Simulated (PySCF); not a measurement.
**C₃H₁₀AsNSi: NMR shifts at several levels of theory**

How much do the NMR shifts of C₃H₁₀AsNSi (`C=CC[Si@@H](N)[AsH2]`) depend on the level of theory, and what does each level cost?

Computed with PySCF 2.14.0, with density-fitted response routines of our own, on a single molecule in the gas phase. Atoms count from 0, in the outputs and in this text.

## Step 1: The starting structure

16 atoms, charge 0, multiplicity 1; geometry from: GFN2-xTB.

Bonds of the start (Å): C0–C1 1.32, C1–C2 1.48, C2–Si3 1.92, Si3–N4 1.73, Si3–As5 2.32, C0–H6 1.08, C0–H7 1.08, C1–H8 1.08, C2–H9 1.09, C2–H10 1.09, Si3–H11 1.49, N4–H12 1.01, N4–H13 1.01, As5–H14 1.50, As5–H15 1.51.

## Step 2: Optimising the geometry at PBE0-D3(BJ)/def2-SVP

The job: settings as JSON, then the geometry in Å.

```
{"job": {"xc": "PBE0", "basis": "def2-SVP", "d3": "d3bj", "grid": 1, "kind": "geom"}, "charge": 0, "multiplicity": 1}
C      0.741114     2.194970     0.373741
C      1.309210     1.015829     0.168313
C      0.951432     0.104955    -0.942965
Si    -0.503319    -1.016816    -0.383582
N      0.160803    -2.095558     0.795389
As    -2.054779     0.281403     0.761074
H      1.005784     2.821020     1.208645
H      0.020854     2.601637    -0.322542
H      2.041315     0.639399     0.870991
H      1.806041    -0.498179    -1.240976
H      0.618424     0.675954    -1.809396
H     -0.974870    -1.711912    -1.610612
H      0.962907    -2.656484     0.555690
H     -0.477483    -2.641578     1.352823
H     -2.455719     1.003880    -0.490892
H     -3.159314    -0.709576     0.505337
```

Log:

```text
step   0  E = -2699.38025714  max force = 0.022772
step   1  E = -2699.38493962  max force = 0.004065
step   2  E = -2699.38529315  max force = 0.001247
step   3  E = -2699.38543519  max force = 0.001222
step   4  E = -2699.38556968  max force = 0.002265
step   5  E = -2699.38562761  max force = 0.002139
step   6  E = -2699.38568853  max force = 0.000820
step   7  E = -2699.38572776  max force = 0.000453
step   8  E = -2699.38574203  max force = 0.000536
step   9  E = -2699.38575769  max force = 0.000573
step  10  E = -2699.38577349  max force = 0.000653
step  11  E = -2699.38577879  max force = 0.001159
step  12  E = -2699.38579815  max force = 0.001079
step  13  E = -2699.38583445  max force = 0.000567
step  14  E = -2699.38585675  max force = 0.000401
step  15  E = -2699.38589559  max force = 0.000492
step  16  E = -2699.38593369  max force = 0.000620
step  17  E = -2699.38592272  max force = 0.000661
step  18  E = -2699.38592941  max force = 0.000478
step  19  E = -2699.38595760  max force = 0.000660
step  20  E = -2699.38601747  max force = 0.001122
step  21  E = -2699.38615368  max force = 0.001364
step  22  E = -2699.38627935  max force = 0.002415
step  23  E = -2699.38619523  max force = 0.001236
step  24  E = -2699.38632585  max force = 0.001036
step  25  E = -2699.38646244  max force = 0.001447
step  26  E = -2699.38652704  max force = 0.000996
step  27  E = -2699.38657459  max force = 0.000743
step  28  E = -2699.38662354  max force = 0.000593
step  29  E = -2699.38665092  max force = 0.000679
step  30  E = -2699.38669270  max force = 0.001062
step  31  E = -2699.38672616  max force = 0.001420
step  32  E = -2699.38676077  max force = 0.001035
step  33  E = -2699.38679532  max force = 0.000508
step  34  E = -2699.38680460  max force = 0.000443
optimisation converged
```

Wall time 7.2 min (1 thread, shared host).

The steps of the relaxation: (not every step is listed)

```
step  energy from step 0 (eV)  largest force component (eV/Å)
   0                   0.0000                          1.1710
   1                  -0.1274                          0.2090
   2                  -0.1370                          0.0641
   3                  -0.1409                          0.0628
   4                  -0.1446                          0.1165
   5                  -0.1461                          0.1100
   6                  -0.1478                          0.0422
   7                  -0.1489                          0.0233
   8                  -0.1493                          0.0276
  10                  -0.1501                          0.0336
  12                  -0.1508                          0.0555
  14                  -0.1524                          0.0206
  16                  -0.1545                          0.0319
  18                  -0.1544                          0.0246
  20                  -0.1567                          0.0577
  22                  -0.1639                          0.1242
  24                  -0.1651                          0.0533
  26                  -0.1706                          0.0512
  28                  -0.1732                          0.0305
  29                  -0.1740                          0.0349
  30                  -0.1751                          0.0546
  31                  -0.1760                          0.0730
  32                  -0.1770                          0.0532
  33                  -0.1779                          0.0261
  34                  -0.1782                          0.0228
```

Distances of close pairs at the start and the end, largest changes first:

```
   bond  before (Å)  after (Å)  change (Å)
Si3–As5       2.324      2.370      +0.046
As5–H14       1.500      1.525      +0.025
As5–H15       1.506      1.526      +0.020
 C2–Si3       1.920      1.903      -0.018
  C2–H9       1.088      1.105      +0.017
  C0–H6       1.077      1.093      +0.016
  C1–H8       1.082      1.098      +0.016
  C0–H7       1.081      1.095      +0.014
```

The end geometry stands in the next job.

```
                         at the end point                value
  point group (found at 0.08 Å tolerance)                   C1
rotational constants (GHz, main isotopes)  1.972, 1.341, 0.927
                        dipole moment (D)                 1.80
```

## Step 3: Shielding tensors: WP04/pcSseg-1

The job: settings as JSON, then the geometry in Å.

```
{"job": {"kind": "nmr", "xc": "WP04", "basis": "pcSseg-1", "pop": false}, "charge": 0, "multiplicity": 1}
C      0.462028     2.330128     0.714545
C      1.048853     1.154743     0.467843
C      0.919038     0.362513    -0.786482
Si    -0.245197    -1.123316    -0.547588
N      0.272330    -2.304793     0.605564
As    -2.282051    -0.267949     0.311341
H      0.563916     2.825031     1.683388
H     -0.138400     2.840501    -0.045892
H      1.636148     0.687638     1.269402
H      1.895799    -0.038384    -1.111388
H      0.519750     0.975033    -1.612774
H     -0.369821    -1.822411    -1.864964
H      0.979350    -2.995335     0.382807
H      0.223576    -2.115405     1.599609
H     -2.378272     0.792513    -0.780832
H     -3.111411    -1.268335    -0.487897
```

Method: GIAO WP04/pcSseg-1 NMR shielding, non-relativistic, gas phase.

Log:

```text
coarse grid: 59128 points
cycle   1  E = -2719.4287372785  dE = -4.887e-01  |g| = 8.701e-01  |ddm| = 3.633e+00
cycle   2  E = -2719.2713160660  dE =  1.574e-01  |g| = 1.144e+00  |ddm| = 1.624e+00
cycle   3  E = -2719.5814607641  dE = -3.101e-01  |g| = 1.508e-01  |ddm| = 1.086e+00
cycle   4  E = -2719.5853873442  dE = -3.927e-03  |g| = 7.427e-02  |ddm| = 1.864e-01
cycle   5  E = -2719.5866990785  dE = -1.312e-03  |g| = 1.062e-02  |ddm| = 6.815e-02
cycle   6  E = -2719.5867237156  dE = -2.464e-05  |g| = 4.295e-03  |ddm| = 1.477e-02
cycle   7  E = -2719.5867277694  dE = -4.054e-06  |g| = 1.905e-03  |ddm| = 4.575e-03
final grid: 123336 points
cycle   8  E = -2719.5866952220  dE =  3.103e-06  |g| = 3.978e-03  |ddm| = 5.336e-03
cycle   9  E = -2719.5866791093  dE =  1.611e-05  |g| = 8.720e-03  |ddm| = 9.741e-03
cycle  10  E = -2719.5866994443  dE = -2.034e-05  |g| = 1.600e-04  |ddm| = 6.677e-03
cycle  11  E = -2719.5866994525  dE = -8.195e-09  |g| = 3.190e-05  |ddm| = 2.238e-04
cycle  12  E = -2719.5866994528  dE = -2.601e-10  |g| = 9.126e-06  |ddm| = 4.143e-05
converged SCF energy = -2719.5866994528

GIAO shielding tensors (ppm)
atom      isotropic    diamagn.    paramagn.     s11        s22        s33       span
  0 C       52.203     255.869    -203.666    -61.141     73.359    144.393    205.534
  1 C       30.872     259.283    -228.411    -92.830     35.078    150.368    243.198
  2 C      139.891     257.092    -117.201    125.702    143.977    149.995     24.292
  3 Si     342.435     882.465    -540.031    296.297    340.576    390.431     94.134
  4 N      237.398     320.446     -83.049    202.682    242.894    266.617     63.934
  5 As    1781.491    2885.741   -1104.250   1656.407   1765.404   1922.664    266.257
  6 H       26.660      29.855      -3.195     23.570     26.098     30.310      6.740
  7 H       26.718      32.659      -5.941     22.667     26.425     31.061      8.394
  8 H       25.939      33.453      -7.514     23.250     25.702     28.866      5.616
  9 H       29.761      31.430      -1.669     26.508     27.931     34.845      8.337
 10 H       30.268      33.697      -3.429     28.046     28.550     34.208      6.162
 11 H       26.954      29.992      -3.038     24.192     24.789     31.879      7.687
 12 H       31.158      30.244       0.914     23.857     26.622     42.995     19.139
 13 H       31.228      32.769      -1.541     24.056     29.374     40.256     16.200
 14 H       30.406      32.382      -1.976     23.185     26.741     41.293     18.108
 15 H       30.123      29.710       0.413     23.449     25.158     41.760     18.312
```

Run time: 29 s. Hardware: 1 thread, shared host.

Shifts follow as δ = σ(reference) − σ, with reference shieldings (ppm) from runs at the same level and on the same kind of geometry: ¹H TMS 31.56, ¹³C TMS 172.4, ²⁹Si TMS 338.7, ¹⁵N NH3 246.9, ⁷⁵As AsH3 1755. The references are single molecules in the gas phase, so shifts against H2O, NH3, PH3, H3PO4 or CFCl3 are not on the usual liquid scales and can be off by tens of ppm. Shifts against hydride references such as AlH4− lie on their own scale. Atoms listed in one row are averaged.

```
   atoms                                  environment  σ (ppm)  δ (ppm)
      C1                                    alkene CH     30.9    141.6
      C0                         terminal =CH2 carbon     52.2    120.2
      C2                 allylic sp3 CH2 bonded to Si    139.9     32.6
      H8                     hydrogen on an alkene CH    25.94     5.62
      H6           hydrogen on a terminal =CH2 carbon    26.66     4.90
      H7           hydrogen on a terminal =CH2 carbon    26.72     4.85
     H11     hydrogen on a silicon bonded to C, As, N    26.95     4.61
      H9  hydrogen on an allylic sp3 CH2 bonded to Si    29.76     1.80
H14, H15          hydrogen on an arsenic bonded to Si    30.26     1.30
     H10  hydrogen on an allylic sp3 CH2 bonded to Si    30.27     1.30
H12, H13          hydrogen on a nitrogen bonded to Si    31.19     0.37
     Si3                silicon bonded to C, As, N, H    342.4     -3.7
      N4                   nitrogen bonded to Si, 2 H    237.4      9.5
     As5                    arsenic bonded to Si, 2 H     1781      -27
```

## Step 4: Nuclear shieldings: B97-2/pcSseg-1

The job, as its differences from that of step 3:

```diff
@@ -1,2 +1,2 @@
-{"job": {"kind": "nmr", "xc": "WP04", "basis": "pcSseg-1", "pop": false}, "charge": 0, "multiplicity": 1}
+{"job": {"kind": "nmr", "xc": "B97-2", "basis": "pcSseg-1", "pop": false}, "charge": 0, "multiplicity": 1}
 C      0.462028     2.330128     0.714545
```

With the program's defaults for keys left out, this is: GIAO B97-2/pcSseg-1 NMR shielding, non-relativistic, gas phase.

Log:

```text
coarse grid: 59128 points
cycle   1  E = -2700.6733351044  dE = -4.971e-01  |g| = 7.583e-01  |ddm| = 3.594e+00
cycle   2  E = -2700.6412474586  dE =  3.209e-02  |g| = 7.233e-01  |ddm| = 9.635e-01
cycle   3  E = -2700.7399920919  dE = -9.874e-02  |g| = 1.569e-01  |ddm| = 6.650e-01
cycle   4  E = -2700.7450296387  dE = -5.038e-03  |g| = 4.253e-02  |ddm| = 1.473e-01
cycle   5  E = -2700.7453788409  dE = -3.492e-04  |g| = 9.329e-03  |ddm| = 4.105e-02
cycle   6  E = -2700.7454019435  dE = -2.310e-05  |g| = 1.903e-03  |ddm| = 1.160e-02
cycle   7  E = -2700.7454025080  dE = -5.645e-07  |g| = 1.209e-03  |ddm| = 2.758e-03
final grid: 123336 points
cycle   8  E = -2700.7453414256  dE =  8.712e-07  |g| = 2.268e-03  |ddm| = 3.716e-03
cycle   9  E = -2700.7453379209  dE =  3.505e-06  |g| = 4.260e-03  |ddm| = 5.345e-03
cycle  10  E = -2700.7453428185  dE = -4.898e-06  |g| = 1.074e-04  |ddm| = 3.486e-03
cycle  11  E = -2700.7453428215  dE = -3.053e-09  |g| = 1.124e-05  |ddm| = 1.177e-04
cycle  12  E = -2700.7453428216  dE = -1.182e-11  |g| = 6.161e-06  |ddm| = 1.975e-05
converged SCF energy = -2700.7453428216

GIAO shielding tensors (ppm)
atom      isotropic    diamagn.    paramagn.     s11        s22        s33       span
  0 C       64.786     254.772    -189.985    -45.308     85.592    154.075    199.383
  1 C       44.616     258.223    -213.607    -76.588     47.955    162.480    239.068
  2 C      150.347     255.484    -105.137    137.463    153.985    159.594     22.131
  3 Si     361.326     879.724    -518.397    313.221    363.016    407.741     94.519
  4 N      249.233     318.588     -69.355    213.061    253.101    281.538     68.477
  5 As    1913.067    2880.557    -967.490   1767.718   1903.235   2068.247    300.529
  6 H       26.229      29.633      -3.403     22.938     25.612     30.138      7.199
  7 H       26.296      31.938      -5.642     22.073     26.033     30.782      8.709
  8 H       25.447      32.712      -7.265     22.707     25.369     28.265      5.558
  9 H       29.429      31.225      -1.796     25.914     27.556     34.817      8.903
 10 H       30.038      33.011      -2.973     27.688     28.124     34.303      6.615
 11 H       26.083      29.197      -3.114     23.297     23.869     31.083      7.786
 12 H       31.049      30.059       0.990     23.405     26.031     43.710     20.305
 13 H       31.071      32.106      -1.035     23.606     28.959     40.649     17.043
 14 H       29.892      31.073      -1.181     22.283     25.896     41.495     19.212
 15 H       29.538      29.063       0.475     22.531     24.221     41.862     19.331
```

It took 27 s on 1 thread, shared host.

This run: δ C1 139.1, C0 118.9, C2 33.3, Si3 -3.9, H8 5.93, H11 5.29 ppm.

## Step 5: Nuclear shieldings: BHandHLYP/pcSseg-1

The job, as its differences from that of step 4:

```diff
@@ -1,2 +1,2 @@
-{"job": {"kind": "nmr", "xc": "B97-2", "basis": "pcSseg-1", "pop": false}, "charge": 0, "multiplicity": 1}
+{"job": {"kind": "nmr", "xc": "BHandHLYP", "basis": "pcSseg-1", "pop": false}, "charge": 0, "multiplicity": 1}
 C      0.462028     2.330128     0.714545
```

Method: GIAO BHandHLYP/pcSseg-1 NMR shielding, non-relativistic, gas phase.

Log:

```text
coarse grid: 59128 points
cycle   1  E = -2700.0108352804  dE = -4.067e-01  |g| = 6.760e-01  |ddm| = 3.547e+00
cycle   2  E = -2700.0330361549  dE = -2.220e-02  |g| = 4.636e-01  |ddm| = 6.271e-01
cycle   3  E = -2700.0638864510  dE = -3.085e-02  |g| = 9.310e-02  |ddm| = 3.466e-01
cycle   4  E = -2700.0655732738  dE = -1.687e-03  |g| = 2.582e-02  |ddm| = 8.445e-02
cycle   5  E = -2700.0657037377  dE = -1.305e-04  |g| = 5.534e-03  |ddm| = 2.223e-02
cycle   6  E = -2700.0657111812  dE = -7.444e-06  |g| = 1.589e-03  |ddm| = 7.714e-03
final grid: 123336 points
cycle   7  E = -2700.0656854602  dE =  2.748e-08  |g| = 1.736e-03  |ddm| = 3.635e-03
cycle   8  E = -2700.0656850864  dE =  3.738e-07  |g| = 2.172e-03  |ddm| = 3.438e-03
cycle   9  E = -2700.0656862553  dE = -1.169e-06  |g| = 1.096e-04  |ddm| = 1.783e-03
cycle  10  E = -2700.0656862587  dE = -3.396e-09  |g| = 2.950e-05  |ddm| = 1.476e-04
cycle  11  E = -2700.0656862589  dE = -2.055e-10  |g| = 7.771e-06  |ddm| = 3.482e-05
converged SCF energy = -2700.0656862589

GIAO shielding tensors (ppm)
atom      isotropic    diamagn.    paramagn.     s11        s22        s33       span
  0 C       61.001     254.789    -193.789    -59.349     87.382    154.969    214.318
  1 C       39.513     258.253    -218.740    -92.816     47.120    164.236    257.052
  2 C      151.925     254.822    -102.898    139.801    154.729    161.244     21.443
  3 Si     361.691     877.973    -516.282    316.440    362.296    406.338     89.898
  4 N      251.920     318.906     -66.986    214.913    256.602    284.246     69.333
  5 As    1937.855    2879.292    -941.436   1798.655   1920.761   2094.151    295.496
  6 H       26.332      29.656      -3.324     22.936     25.559     30.500      7.564
  7 H       26.362      31.981      -5.619     22.079     26.013     30.995      8.917
  8 H       25.539      32.662      -7.123     22.686     25.519     28.411      5.724
  9 H       29.665      31.291      -1.626     26.084     27.642     35.269      9.185
 10 H       30.214      33.039      -2.825     27.753     28.353     34.536      6.783
 11 H       26.360      29.182      -2.821     23.478     24.095     31.508      8.030
 12 H       31.051      30.020       1.031     23.286     25.877     43.990     20.704
 13 H       31.062      32.040      -0.977     23.479     28.785     40.923     17.444
 14 H       30.034      31.277      -1.243     22.363     26.024     41.715     19.352
 15 H       29.665      29.241       0.425     22.578     24.288     42.130     19.552
```

It took 27 s on 1 thread, shared host.

In short: δ C1 144.5, C0 123.0, C2 32.1, Si3 -3.3, H8 5.90, H6 5.11 ppm.

## Step 6: Nuclear shieldings: CAM-B3LYP/pcSseg-1

The job, as its differences from that of step 5:

```diff
@@ -1,2 +1,2 @@
-{"job": {"kind": "nmr", "xc": "BHandHLYP", "basis": "pcSseg-1", "pop": false}, "charge": 0, "multiplicity": 1}
+{"job": {"kind": "nmr", "xc": "CAM-B3LYP", "basis": "pcSseg-1", "pop": false}, "charge": 0, "multiplicity": 1}
 C      0.462028     2.330128     0.714545
```

Method: GIAO CAM-B3LYP/pcSseg-1 NMR shielding, non-relativistic, gas phase.

Log:

```text
coarse grid: 59128 points
cycle   1  E = -2700.1772063432  dE = -4.121e-01  |g| = 8.135e-01  |ddm| = 3.559e+00
cycle   2  E = -2700.1893187221  dE = -1.211e-02  |g| = 6.315e-01  |ddm| = 7.235e-01
cycle   3  E = -2700.2405919022  dE = -5.127e-02  |g| = 1.109e-01  |ddm| = 4.258e-01
cycle   4  E = -2700.2428354411  dE = -2.244e-03  |g| = 3.227e-02  |ddm| = 9.832e-02
cycle   5  E = -2700.2430336131  dE = -1.982e-04  |g| = 5.824e-03  |ddm| = 2.491e-02
cycle   6  E = -2700.2430419805  dE = -8.367e-06  |g| = 1.954e-03  |ddm| = 9.452e-03
final grid: 123336 points
cycle   7  E = -2700.2429997008  dE = -5.002e-08  |g| = 2.201e-03  |ddm| = 4.912e-03
cycle   8  E = -2700.2429991655  dE =  5.353e-07  |g| = 2.789e-03  |ddm| = 4.289e-03
cycle   9  E = -2700.2430007958  dE = -1.630e-06  |g| = 1.761e-04  |ddm| = 2.172e-03
cycle  10  E = -2700.2430008033  dE = -7.535e-09  |g| = 4.914e-05  |ddm| = 2.280e-04
cycle  11  E = -2700.2430008040  dE = -6.366e-10  |g| = 1.086e-05  |ddm| = 6.547e-05
converged SCF energy = -2700.2430008040

GIAO shielding tensors (ppm)
atom      isotropic    diamagn.    paramagn.     s11        s22        s33       span
  0 C       58.283     254.339    -196.056    -59.986     81.779    153.056    213.042
  1 C       36.316     257.841    -221.526    -94.451     41.033    162.365    256.816
  2 C      148.700     254.984    -106.284    136.124    151.721    158.256     22.133
  3 Si     346.844     879.144    -532.300    297.857    348.494    394.181     96.324
  4 N      250.776     317.990     -67.214    212.802    255.554    283.972     71.169
  5 As    1901.075    2878.949    -977.874   1754.217   1892.118   2056.888    302.671
  6 H       26.185      29.554      -3.370     22.849     25.557     30.148      7.299
  7 H       26.217      31.983      -5.766     21.913     25.969     30.769      8.855
  8 H       25.368      32.587      -7.220     22.517     25.320     28.266      5.749
  9 H       29.518      31.170      -1.652     26.088     27.621     34.847      8.759
 10 H       30.093      33.028      -2.935     27.699     28.292     34.288      6.589
 11 H       26.111      29.179      -3.068     23.315     23.896     31.122      7.807
 12 H       31.007      29.958       1.049     23.362     25.933     43.725     20.363
 13 H       31.011      31.957      -0.945     23.548     28.830     40.657     17.108
 14 H       29.888      31.137      -1.249     22.269     25.914     41.480     19.211
 15 H       29.528      28.994       0.535     22.496     24.217     41.872     19.376
```

It took 36 s on 1 thread, shared host.

In short: δ C1 146.1, C0 124.2, C2 33.7, Si3 -3.4, H8 5.96, H11 5.22 ppm.

(Continued in part 2 of 2.)
